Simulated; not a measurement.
**LaF: a trial structure relaxed**

Aim: relax a trial structure of LaF and see where it ends.

Computed with an electronic-structure code (DFT PBE, scalar-relativistic, plane waves, PAW, unless a step's input says otherwise).

### Step 1. The starting structure

Symmetry: Fm-3m, No. 225, cubic system. Conventional cell: a = 5.561 Å, b = 5.561 Å, c = 5.561 Å, α = 90.00°, β = 90.00°, γ = 90.00°. La (site symmetry m-3m) has 6 F at 2.78 Å as nearest neighbours. Around F (site symmetry m-3m) lie 6 La at 2.78 Å.

As a file:

```cif
data_structure
_symmetry_space_group_name_H-M 'Fm-3m'
_symmetry_Int_Tables_number 225
_cell_length_a 5.5606
_cell_length_b 5.5606
_cell_length_c 5.5606
_cell_angle_alpha 90.000
_cell_angle_beta 90.000
_cell_angle_gamma 90.000
_cell_volume 171.94
loop_
_atom_site_label
_atom_site_type_symbol
_atom_site_symmetry_multiplicity
_atom_site_Wyckoff_symbol
_atom_site_fract_x
_atom_site_fract_y
_atom_site_fract_z
_atom_site_occupancy
La1 La 4 a 0.00000 0.00000 0.00000 1
F1 F 4 b 0.50000 0.00000 0.00000 1
```

Recipe of the guess: species swapped into a database cell of SrS (Fm-3m, No. 225), with La on the Sr sites and F on the S sites. Lengths come from tabulated atomic sizes and are only a guess.

### Step 2. Probe: one point on a coarse mesh

input.yaml

```yaml
crystal:
  lattice:
    - [0.0, 2.78031371, 2.78031371]
    - [2.78031371, 0.0, 2.78031371]
    - [2.78031371, 2.78031371, 0.0]
  atoms:
    - { symbol: La, position: [0.0, 0.0, 0.0] }
    - { symbol: F, position: [0.5, 0.5, 0.5] }
basis:
  ecutwfc: 420
kpoints:
  mp_grid: { grid: [6, 6, 6] }
hamiltonian:
  xc: pbe
scf:
  occupations: { method: gaussian, width: 0.1 }
  lower_state_search: "off"
output:
  forces: true
  stress: true
  eigenvalues: true
```

The run is started by

```
$ dft run input.yaml --threads 1 --pin off --max-ram 2560MiB --backend cpu --events-out ev --progress --plain --runs-dir out
```

Output, cut to the lines that bear on the results:

```text
Warning: RAYON_NUM_THREADS=1 ignored (pool sized by the plan → 1); use --threads N
[...]
Pseudopotentials: kind: paw
Pseudopotential: La, paw, valence charge 11, recommended cutoff 420 eV (normal), La.paw
Pseudopotential: F, paw, valence charge 7, recommended cutoff 420 eV (normal), F.paw
Functional definition: PBE
[...]
Crystal: 2 atoms, lattice volume = 42.984 Å³
Basis set: ecut = 420 eV, 869 PW (Γ), exchange–correlation on 54×54×54 points (8 copies of the dense FFT grid, shifted against one another)
Bands: 13, of which v1, the nominal top of the filled ones, is band 9 counted from 1 (8 counted from 0)
Symmetry: 48 space group operations
Space group: Fm-3m (ITA 225), of the structure as read, at distance tolerance 3.5e-5 Å
k-points: 16 of 216
[...]
SCF iter   1: F=—  HF=-7060.306587 eV  |F-HF|=—  |Δ(HF+E_count)|=         —  Δρ=3.42e-3  dr2=4.85e-3  ethr=1.77e-3  ⟨swp⟩=3.7  Hψ=875  notcnv=0
[...]
SCF iter   6: F=-7060.307727 eV  HF=-7060.307727 eV  |F-HF|=3.73e-8  |Δ(HF+E_count)|=   1.21e-6  Δρ=1.32e-5  dr2=6.21e-8  ethr=5.56e-10  ⟨swp⟩=4.1  Hψ=968  notcnv=0
[...]
SCF converged after 6 iterations
Free energy (F): -7060.307727 eV
[...]
E sigma→0 (E₀):  -7060.303106 eV
Entropy (-TS):   -0.009243 eV (-4.622 meV/atom)
Fermi energy:    11.753039 eV
[...]
--- Forces (eV/Å), atoms counted from 1 ---
  atom   1  La    -0.00000000     0.00000000    -0.00000000
  atom   2  F      0.00000000    -0.00000000    -0.00000000
[...]
--- Stress (GPa, compression-positive) ---
       -6.076331       0.000000      -0.000000
        0.000000      -6.076331      -0.000000
        0.000000      -0.000000      -6.076331
  P = ⅓ Tr σ = -6.0763 GPa (-60.763 kbar)
--- Band table (eV; the first three rows and the last of 16) ---
  k-point 0: bands = ["-21.7656", "-13.6770", "-5.0159", "-5.0159", "-5.0159", "4.8082", "4.8082", "4.8082", "10.1728", "12.4335", "12.4335", "12.4335", "12.5440"]
[...]
```

It took 0.52 s on 1 thread of Intel Xeon 6975P-C (Granite Rapids), shared host; peak memory 0.34 GiB.

From the probe: pressure -6.1 GPa, largest force 0.00 eV/Å, gap on this mesh none (metal). A guess like this is first relaxed loosely on the coarse mesh.

### Step 3. Coarse relaxation

Edit input.yaml of step 2 so:

```diff
@@ -21 +21,6 @@
   eigenvalues: true
+relax:
+  adjacent_minimum: "off"
+  f_tol: 0.04
+  max_steps: 70
+  cell: { stress_tol: 0.4 }
```

The run is started by

```
$ dft run input.yaml --threads 1 --pin off --max-ram 2560MiB --backend cpu --events-out ev --progress --plain --runs-dir out
```

Output:

```text
Warning: RAYON_NUM_THREADS=1 ignored (pool sized by the plan → 1); use --threads N
Engine: dft, x86_64-unknown-linux-gnu
[... 4 set-up lines as earlier in the session ...]
  parameter kappa = 0.804
  parameter beta = 0.06672455060314922
  exchange = pbe_x(kappa = kappa, mu = beta*pi^2/3)
  correlation = pbe_c(beta = beta)
Crystal: 2 atoms, lattice volume = 42.984 Å³
Basis set: ecut = 420 eV, 869 PW (Γ), exchange–correlation on 54×54×54 points (8 copies of the dense FFT grid, shifted against one another)
Bands: 13, of which v1, the nominal top of the filled ones, is band 9 counted from 1 (8 counted from 0)
[... 2 set-up lines as earlier in the session ...]
k-points: 16 of 216
Non-local potential: La, projectors of the file, l = 0: 3, l = 1: 2, l = 2: 2, l = 3: 3
Non-local potential: F, projectors of the file, l = 0: 2, l = 1: 2, l = 2: 1
PAW form: soft (Blöchl's): semilocal exchange-correlation on the pseudo side does not see the compensation charge
PAW one-centre angular grid: La, 590 points (default); XC on 64 Gauss nodes
PAW one-centre angular grid: F, 110 points (default); XC on 64 Gauss nodes
Initial density: superposition of atomic densities (neutral atoms: chi_scale 0, normalization atom), corrected by the library's trained network
Initial wavefunctions: pseudopotential atomic-orbital guess
Functional: x = pbe(κ = 0.804, μ = 0.2195149727645171), c = pbe(β = 0.06672455060314922)
SCF iter   1: F=—  HF=-7060.306587 eV  |F-HF|=—  |Δ(HF+E_count)|=         —  Δρ=3.42e-3  dr2=4.85e-3  ethr=1.77e-3  ⟨swp⟩=3.7  Hψ=875  notcnv=0
preconditioner: auto → Kerker (q_TF=auto, 2.360 Å⁻¹)  [metal: Δε(μ)=0.076 eV  Ē_g=11.579 eV  σ=0.100 eV  W_gap=0.40  n_scr=14 (ndim 8)  ℏωp=21.2 eV  f_vac=0.000  D(μ)=1.90/eV (n_scr^D=14)]
SCF iter   2: F=—  HF=-7060.307128 eV  |F-HF|=—  |Δ(HF+E_count)|=   5.41e-4  Δρ=2.06e-3  dr2=1.56e-3  ethr=2.70e-5  ⟨swp⟩=2.2  Hψ=447  notcnv=0
SCF iter   3: F=—  HF=-7060.307742 eV  |F-HF|=—  |Δ(HF+E_count)|=   6.14e-4  Δρ=1.15e-3  dr2=4.15e-4  ethr=8.68e-6  ⟨swp⟩=2.1  Hψ=286  notcnv=0
SCF iter   4: F=—  HF=-7060.307726 eV  |F-HF|=—  |Δ(HF+E_count)|=   1.60e-5  Δρ=3.45e-4  dr2=4.71e-5  ethr=2.30e-6  ⟨swp⟩=2.0  Hψ=328  notcnv=0
SCF iter   5: F=—  HF=-7060.307726 eV  |F-HF|=—  |Δ(HF+E_count)|=   6.04e-7  Δρ=9.14e-5  dr2=2.72e-6  ethr=2.62e-7  ⟨swp⟩=2.0  Hψ=271  notcnv=0
SCF iter   6: F=-7060.307727 eV  HF=-7060.307727 eV  |F-HF|=3.73e-8  |Δ(HF+E_count)|=   1.21e-6  Δρ=1.32e-5  dr2=6.21e-8  ethr=5.56e-10  ⟨swp⟩=4.1  Hψ=964  notcnv=0
SCF 1 converged in 6 iterations: F = -7060.307727 eV  dr2 = 6.21e-8
relax step   1: F+E_penalty+E_count = -7060.30772749 eV  Δ(F+E_penalty+E_count) = +0.000e0 eV  max|allowed force component| = 1.179e-28 eV/Å  Δτ_max = 0.0000 Å  P = -6.076 GPa  Ω = 42.984 Å³  (6 SCF iters, dr2 threshold 1.00e-7 eV, accepted)
Crystal: 2 atoms, lattice volume = 36.999 Å³
Basis set: ecut = 420 eV, 725 PW (Γ), exchange–correlation on 54×54×54 points (8 copies of the dense FFT grid, shifted against one another)
Initial density: handed on by an earlier stage of this run
Initial wavefunctions: those handed on with the density
iter 1 solved again at ethr=1.29e-3 eV; its pass at ethr=3.10e-3 eV (dr2=2.32e-1 eV) is discarded
SCF iter   1: F=—  HF=-7060.474387 eV  |F-HF|=—  |Δ(HF+E_count)|=         —  Δρ=2.32e-2  dr2=2.33e-1  ethr=1.29e-3  ⟨swp⟩=1.1  Hψ=1830  notcnv=0
preconditioner: auto → none  [insulator: Δε(μ)=0.186 eV  Ē_g=11.801 eV  σ=0.100 eV  W_gap=0.75  n_scr=14 (ndim 8)  ℏωp=22.8 eV  f_vac=0.000  D(μ)=1.36/eV (n_scr^D=14)  ε∞_Penn≈4.7]
SCF iter   2: F=—  HF=-7060.452157 eV  |F-HF|=—  |Δ(HF+E_count)|=   2.22e-2  Δρ=2.72e-2  dr2=1.58e-1  ethr=1.29e-3  ⟨swp⟩=3.3  Hψ=520  notcnv=0
SCF iter   3: F=—  HF=-7060.411133 eV  |F-HF|=—  |Δ(HF+E_count)|=   4.10e-2  Δρ=4.63e-3  dr2=3.96e-3  ethr=8.80e-4  ⟨swp⟩=2.2  Hψ=490  notcnv=0
SCF iter   4: F=—  HF=-7060.409802 eV  |F-HF|=—  |Δ(HF+E_count)|=   1.33e-3  Δρ=5.76e-4  dr2=1.57e-4  ethr=2.20e-5  ⟨swp⟩=2.0  Hψ=353  notcnv=0
SCF iter   5: F=—  HF=-7060.409789 eV  |F-HF|=—  |Δ(HF+E_count)|=   1.24e-5  Δρ=4.26e-4  dr2=9.90e-5  ethr=8.71e-7  ⟨swp⟩=2.0  Hψ=353  notcnv=0
SCF iter   6: F=—  HF=-7060.409762 eV  |F-HF|=—  |Δ(HF+E_count)|=   2.78e-5  Δρ=1.67e-4  dr2=1.46e-5  ethr=5.50e-7  ⟨swp⟩=2.6  Hψ=342  notcnv=0
SCF iter   7: F=—  HF=-7060.409757 eV  |F-HF|=—  |Δ(HF+E_count)|=   4.35e-6  Δρ=2.87e-5  dr2=4.21e-7  ethr=8.09e-8  ⟨swp⟩=2.6  Hψ=329  notcnv=0
SCF iter   8: F=-7060.409757 eV  HF=-7060.409757 eV  |F-HF|=3.47e-9  |Δ(HF+E_count)|=   1.23e-7  Δρ=2.86e-6  dr2=3.71e-9  ethr=1.11e-9  ⟨swp⟩=5.8  Hψ=1073  notcnv=0
SCF 2 converged in 8 iterations: F = -7060.409757 eV  dr2 = 3.71e-9
relax step   2: F+E_penalty+E_count = -7060.40975722 eV  Δ(F+E_penalty+E_count) = -1.020e-1 eV  max|allowed force component| = 8.743e-30 eV/Å  Δτ_max = 0.0000 Å  P = +2.322 GPa  Ω = 36.999 Å³  energy of the carried Pulay correction = +1.166e-2 eV  (8 SCF iters, dr2 threshold 2.00e-7 eV, accepted)
Crystal: 2 atoms, lattice volume = 38.480 Å³
Basis set: ecut = 420 eV, 749 PW (Γ), exchange–correlation on 54×54×54 points (8 copies of the dense FFT grid, shifted against one another)
iter 1 solved again at ethr=8.53e-5 eV; its pass at ethr=3.10e-3 eV (dr2=1.54e-2 eV) is discarded
SCF iter   1: F=—  HF=-7060.420635 eV  |F-HF|=—  |Δ(HF+E_count)|=         —  Δρ=5.73e-3  dr2=1.55e-2  ethr=8.53e-5  ⟨swp⟩=1.1  Hψ=1800  notcnv=0
preconditioner: auto → none  [insulator: Δε(μ)=0.170 eV  Ē_g=12.001 eV  σ=0.100 eV  W_gap=0.70  n_scr=14 (ndim 8)  ℏωp=22.4 eV  f_vac=0.000  D(μ)=1.18/eV (n_scr^D=14)  ε∞_Penn≈4.5]
SCF iter   2: F=—  HF=-7060.418711 eV  |F-HF|=—  |Δ(HF+E_count)|=   1.92e-3  Δρ=6.93e-3  dr2=1.07e-2  ethr=8.53e-5  ⟨swp⟩=2.1  Hψ=401  notcnv=0
SCF iter   3: F=—  HF=-7060.416203 eV  |F-HF|=—  |Δ(HF+E_count)|=   2.51e-3  Δρ=1.11e-3  dr2=3.32e-4  ethr=5.92e-5  ⟨swp⟩=2.0  Hψ=429  notcnv=0
SCF iter   4: F=—  HF=-7060.416092 eV  |F-HF|=—  |Δ(HF+E_count)|=   1.12e-4  Δρ=2.10e-4  dr2=1.19e-5  ethr=1.85e-6  ⟨swp⟩=2.0  Hψ=327  notcnv=0
SCF iter   5: F=—  HF=-7060.416082 eV  |F-HF|=—  |Δ(HF+E_count)|=   9.41e-6  Δρ=4.85e-5  dr2=5.40e-7  ethr=6.61e-8  ⟨swp⟩=2.5  Hψ=356  notcnv=0
SCF iter   6: F=-7060.416083 eV  HF=-7060.416083 eV  |F-HF|=5.70e-8  |Δ(HF+E_count)|=   3.23e-7  Δρ=1.95e-5  dr2=6.71e-8  ethr=1.11e-9  ⟨swp⟩=5.9  Hψ=1084  notcnv=0
SCF 3 converged in 6 iterations: F = -7060.416083 eV  dr2 = 6.71e-8
relax step   3: F+E_penalty+E_count = -7060.41608272 eV  Δ(F+E_penalty+E_count) = -6.326e-3 eV  max|allowed force component| = 4.786e-29 eV/Å  Δτ_max = 0.0000 Å  P = -0.300 GPa  Ω = 38.480 Å³  energy of the carried Pulay correction = +8.618e-3 eV  (6 SCF iters, dr2 threshold 2.00e-7 eV, accepted)
Initial wavefunctions: pseudopotential atomic-orbital guess (no wavefunctions were taken with the density)
iter 1 solved again at ethr=1.15e-7 eV; its pass at ethr=3.10e-3 eV (dr2=2.07e-5 eV) is discarded
SCF iter   1: F=—  HF=-7060.411510 eV  |F-HF|=—  |Δ(HF+E_count)|=         —  Δρ=5.83e-4  dr2=1.77e-5  ethr=1.15e-7  ⟨swp⟩=3.0  Hψ=1562  notcnv=0
preconditioner: auto → none  [insulator: Δε(μ)=0.160 eV  Ē_g=11.927 eV  σ=0.100 eV  W_gap=0.69  n_scr=14 (ndim 8)  ℏωp=22.4 eV  f_vac=0.000  D(μ)=1.23/eV (n_scr^D=14)  ε∞_Penn≈4.5]
SCF iter   2: F=—  HF=-7060.411513 eV  |F-HF|=—  |Δ(HF+E_count)|=   2.40e-6  Δρ=2.64e-4  dr2=9.04e-6  ethr=9.83e-8  ⟨swp⟩=2.0  Hψ=329  notcnv=0
SCF iter   3: F=—  HF=-7060.411516 eV  |F-HF|=—  |Δ(HF+E_count)|=   2.88e-6  Δρ=1.73e-4  dr2=4.01e-6  ethr=5.02e-8  ⟨swp⟩=2.0  Hψ=314  notcnv=0
SCF iter   4: F=—  HF=-7060.411518 eV  |F-HF|=—  |Δ(HF+E_count)|=   2.44e-6  Δρ=1.76e-5  dr2=3.89e-8  ethr=2.23e-8  ⟨swp⟩=2.0  Hψ=333  notcnv=0
SCF iter   5: F=—  HF=-7060.411517 eV  |F-HF|=—  |Δ(HF+E_count)|=   1.03e-6  Δρ=6.89e-6  dr2=4.85e-9  ethr=2.16e-10  ⟨swp⟩=2.6  Hψ=353  notcnv=0
SCF iter   6: F=-7060.411517 eV  HF=-7060.411517 eV  |F-HF|=1.91e-11  |Δ(HF+E_count)|=   5.35e-9  Δρ=3.63e-7  dr2=2.30e-11  ethr=7.11e-12  ⟨swp⟩=4.1  Hψ=711  notcnv=0
SCF 4 converged in 6 iterations: F = -7060.411517 eV  dr2 = 2.30e-11
relax step   4: F+E_penalty+E_count = -7060.41151704 eV  Δ(F+E_penalty+E_count) = +4.566e-3 eV  max|allowed force component| = 6.561e-29 eV/Å  Δτ_max = 0.0000 Å  P = -0.575 GPa  Ω = 38.480 Å³  stress off target by 5.75e-1 GPa  SCF on the basis re-selected at this cell (its energy is not comparable with the rows above)  (6 SCF iters)
basis re-selected at this cell: Δ(F+E_penalty+E_count) = +4.566e-3 eV, ΔP = -0.276 GPa vs the last step (what re-selecting the basis moved, of the pressure what is left beyond the Pulay correction that the steps carried, after the strain that the cell walked since its last selection, with what the two solves' SCF thresholds leave and, on support functions, any second-order correction that the steps lacked; it is no measure of the basis error at this ecutwfc). This SCF's stress stands 5.75e-1 GPa from its target on what of the cell is left free (relax.cell.stress_tol is 4.00e-1 GPa) and its largest allowed force component is 6.56e-29 eV/Å (relax.f_tol is 4.00e-2 eV/Å): not within both, so this SCF does not close the relaxation
Crystal: 2 atoms, lattice volume = 38.144 Å³
iter 1 solved again at ethr=4.18e-6 eV; its pass at ethr=3.10e-3 eV (dr2=7.52e-4 eV) is discarded
SCF iter   1: F=—  HF=-7060.413008 eV  |F-HF|=—  |Δ(HF+E_count)|=         —  Δρ=1.26e-3  dr2=7.47e-4  ethr=4.18e-6  ⟨swp⟩=1.6  Hψ=1651  notcnv=0
preconditioner: auto → none  [insulator: Δε(μ)=0.167 eV  Ē_g=11.943 eV  σ=0.100 eV  W_gap=0.70  n_scr=14 (ndim 8)  ℏωp=22.5 eV  f_vac=0.000  D(μ)=1.22/eV (n_scr^D=14)  ε∞_Penn≈4.5]
SCF iter   2: F=—  HF=-7060.412915 eV  |F-HF|=—  |Δ(HF+E_count)|=   9.34e-5  Δρ=1.51e-3  dr2=4.96e-4  ethr=4.15e-6  ⟨swp⟩=2.0  Hψ=335  notcnv=0
SCF iter   3: F=—  HF=-7060.412795 eV  |F-HF|=—  |Δ(HF+E_count)|=   1.20e-4  Δρ=2.48e-4  dr2=1.50e-5  ethr=2.75e-6  ⟨swp⟩=2.0  Hψ=303  notcnv=0
SCF iter   4: F=—  HF=-7060.412783 eV  |F-HF|=—  |Δ(HF+E_count)|=   1.24e-5  Δρ=3.67e-5  dr2=2.92e-7  ethr=8.32e-8  ⟨swp⟩=2.1  Hψ=299  notcnv=0
SCF iter   5: F=-7060.412783 eV  HF=-7060.412783 eV  |F-HF|=8.06e-9  |Δ(HF+E_count)|=   2.00e-8  Δρ=7.55e-6  dr2=9.23e-9  ethr=1.11e-9  ⟨swp⟩=5.9  Hψ=1041  notcnv=0
SCF 5 converged in 5 iterations: F = -7060.412783 eV  dr2 = 9.23e-9
relax step   5: F+E_penalty+E_count = -7060.41278297 eV  Δ(F+E_penalty+E_count) = -1.266e-3 eV  max|allowed force component| = 1.083e-28 eV/Å  Δτ_max = 0.0000 Å  P = +0.025 GPa  Ω = 38.144 Å³  energy of the carried Pulay correction = +6.863e-4 eV  (5 SCF iters, dr2 threshold 2.00e-7 eV, accepted)
iter 1 solved again at ethr=5.70e-9 eV; its pass at ethr=3.10e-3 eV (dr2=1.03e-6 eV) is discarded
SCF iter   1: F=—  HF=-7060.412366 eV  |F-HF|=—  |Δ(HF+E_count)|=         —  Δρ=4.50e-5  dr2=1.12e-7  ethr=5.70e-9  ⟨swp⟩=4.2  Hψ=1708  notcnv=0
preconditioner: auto → none  [insulator: Δε(μ)=0.168 eV  Ē_g=11.958 eV  σ=0.100 eV  W_gap=0.70  n_scr=14 (ndim 8)  ℏωp=22.5 eV  f_vac=0.000  D(μ)=1.21/eV (n_scr^D=14)  ε∞_Penn≈4.5]
SCF iter   2: F=—  HF=-7060.412359 eV  |F-HF|=—  |Δ(HF+E_count)|=   6.95e-6  Δρ=2.00e-5  dr2=5.52e-8  ethr=6.22e-10  ⟨swp⟩=2.0  Hψ=330  notcnv=0
SCF iter   3: F=—  HF=-7060.412359 eV  |F-HF|=—  |Δ(HF+E_count)|=   1.36e-8  Δρ=1.33e-5  dr2=2.45e-8  ethr=3.06e-10  ⟨swp⟩=2.0  Hψ=315  notcnv=0
SCF iter   4: F=-7060.412359 eV  HF=-7060.412359 eV  |F-HF|=8.19e-12  |Δ(HF+E_count)|=   1.89e-9  Δρ=1.16e-6  dr2=2.19e-10  ethr=7.11e-12  ⟨swp⟩=3.8  Hψ=901  notcnv=0
SCF 6 converged in 4 iterations: F = -7060.412359 eV  dr2 = 2.19e-10
relax step   6: F+E_penalty+E_count = -7060.41235872 eV  Δ(F+E_penalty+E_count) = +4.242e-4 eV  max|allowed force component| = 6.495e-29 eV/Å  Δτ_max = 0.0000 Å  P = +0.001 GPa  Ω = 38.144 Å³  stress off target by 9.98e-4 GPa  SCF on the basis re-selected at this cell (its energy is not comparable with the rows above)  (4 SCF iters)
basis re-selected at this cell: Δ(F+E_penalty+E_count) = +4.242e-4 eV, ΔP = -0.024 GPa vs the last step (what re-selecting the basis moved, of the pressure what is left beyond the Pulay correction that the steps carried, after the strain that the cell walked since its last selection, with what the two solves' SCF thresholds leave and, on support functions, any second-order correction that the steps lacked; it is no measure of the basis error at this ecutwfc). This SCF's stress stands 9.98e-4 GPa from its target on what of the cell is left free (relax.cell.stress_tol is 4.00e-1 GPa) and its largest allowed force component is 6.49e-29 eV/Å (relax.f_tol is 4.00e-2 eV/Å): within both
SCF converged after 4 iterations
Free energy (F): -7060.412359 eV
Harris-Foulkes:  -7060.412359 eV  (|F-HF|=8.19e-12)
Internal energy: -7060.406308 eV  (E = F + TS)
E sigma→0 (E₀):  -7060.409334 eV
Entropy (-TS):   -0.006050 eV (-3.025 meV/atom)
Fermi energy:    13.491710 eV
--- Per-component energies (eV) ---
  E_band       = -25.423727
  E_kinetic    = 400.988863
  E_local      = -820.218875  (includes V_loc(G=0)·N_el)
  E_nonlocal   = 170.305434
  E_hartree    = 302.265420
  E_xc         = -219.687846
  E_vxc        = -250.726164  (∫ρ·V_xc dr)
  E_paw        = -5617.758664  (= ΣΔE_a)
  E_vpaw       = -130.305852  (= ΣTr[D̂ρ^β])
  E_aug_tail   = 0.002062  (compensation charges beyond the density's cutoff)
  E_ewald      = -1276.302703
  E_smearing   = -0.006050  (= −TS)
  E_closure    = -0.000000  (closes the sum)
  Σ components = -7060.412359   (vs F -7060.412359, Δ=0.00e0)
--- Forces (eV/Å), atoms counted from 1 ---
  atom   1  La    -0.00000000     0.00000000    -0.00000000
  atom   2  F      0.00000000    -0.00000000     0.00000000
  max |Σ_I F_I| component: 1.23e-28 eV/Å
--- Stress (GPa, compression-positive) ---
        0.000998       0.000000       0.000000
        0.000000       0.000998       0.000000
       -0.000000       0.000000       0.000998
  P = ⅓ Tr σ = 0.0010 GPa (0.010 kbar)
--- Band table (eV; the first three rows and the last of 16) ---
  k-point 0: bands = ["-19.9231", "-12.4924", "-2.9923", "-2.9923", "-2.9923", "6.0027", "6.0027", "6.0027", "12.2592", "14.1375", "14.1375", "14.1375", "14.3601"]
  k-point 1: bands = ["-19.8600", "-12.5667", "-3.1875", "-3.0182", "-3.0182", "5.7444", "5.8277", "5.8277", "13.0303", "13.6129", "14.3963", "14.3963", "15.0986"]
  k-point 2: bands = ["-19.7288", "-12.7222", "-3.5548", "-3.0688", "-3.0688", "5.3264", "5.5038", "5.5038", "13.0662", "14.6528", "14.7718", "14.7718", "15.2620"]
  k-point 15: bands = ["-19.5961", "-12.6979", "-4.1794", "-3.7629", "-3.3115", "5.6087", "6.2119", "6.3207", "12.3698", "14.4295", "15.0143", "15.0356", "15.0901"]
--- Relaxed structure (4 steps of the walk, 4 accepted, 2 SCFs on fresh bases) ---
  F+E_penalty+E_count = -7060.41235872 eV   max|allowed force component| = 6.495e-29 eV/Å   (the final SCF, on the basis selected at the relaxed cell)
  cell:  # Å, volume = 38.1445 Å³
    - [2.2706251621590975e-33, 2.6717796172151242, 2.6717796172151242]
    - [2.6717796172151242, 3.340653289067172e-33, 2.6717796172151242]
    - [2.6717796172151242, 2.6717796172151242, 2.10184096356943e-34]
  atoms:
    - { symbol: La, position: [-2.7708095492394245e-34, -3.6944127323193057e-34, -2.2166476393914466e-33] }
    - { symbol: F, position: [0.49999999999999994, 0.49999999999999994, 0.49999999999999994] }
```

Run time: 3.1 s. Hardware: 1 thread of Intel Xeon 6975P-C (Granite Rapids), shared host; peak memory 0.36 GiB.

Step by step:

```
step  E - E(step 1) (eV/cell)  largest force component (eV/Å)  pressure (GPa)  volume (Å³)
   1                   0.0000                          0.0000           -6.08        42.98
   2                  -0.1020                          0.0000            2.32        37.00
   3                  -0.1084                          0.0000           -0.30        38.48
   4                  -0.1038                          0.0000           -0.58        38.48
   5                  -0.1051                          0.0000            0.03        38.14
   6                  -0.1046                          0.0000            0.00        38.14
```

Step 1 is the start. Steps 4, 6 each repeat the geometry before them on a plane-wave basis chosen anew, so the energy can jump there without any move.

Lengths and angles in the start's conventional setting:

|  | before | after | change |
| --- | --- | --- | --- |
| a (Å) | 5.561 | 5.344 | -3.9 % |
| b (Å) | 5.561 | 5.344 | -3.9 % |
| c (Å) | 5.561 | 5.344 | -3.9 % |
| volume (Å³/atom) | 21.49 | 19.07 | -11.3 % |
| shortest distance (Å) | 2.780 | 2.672 | -3.9 % |
| space group (0.01 Å) | Fm-3m | Fm-3m | same |

The run keeps the 48 symmetry operations of the start, so it could not have lowered the symmetry.

(Continued in part 2 of 2.)
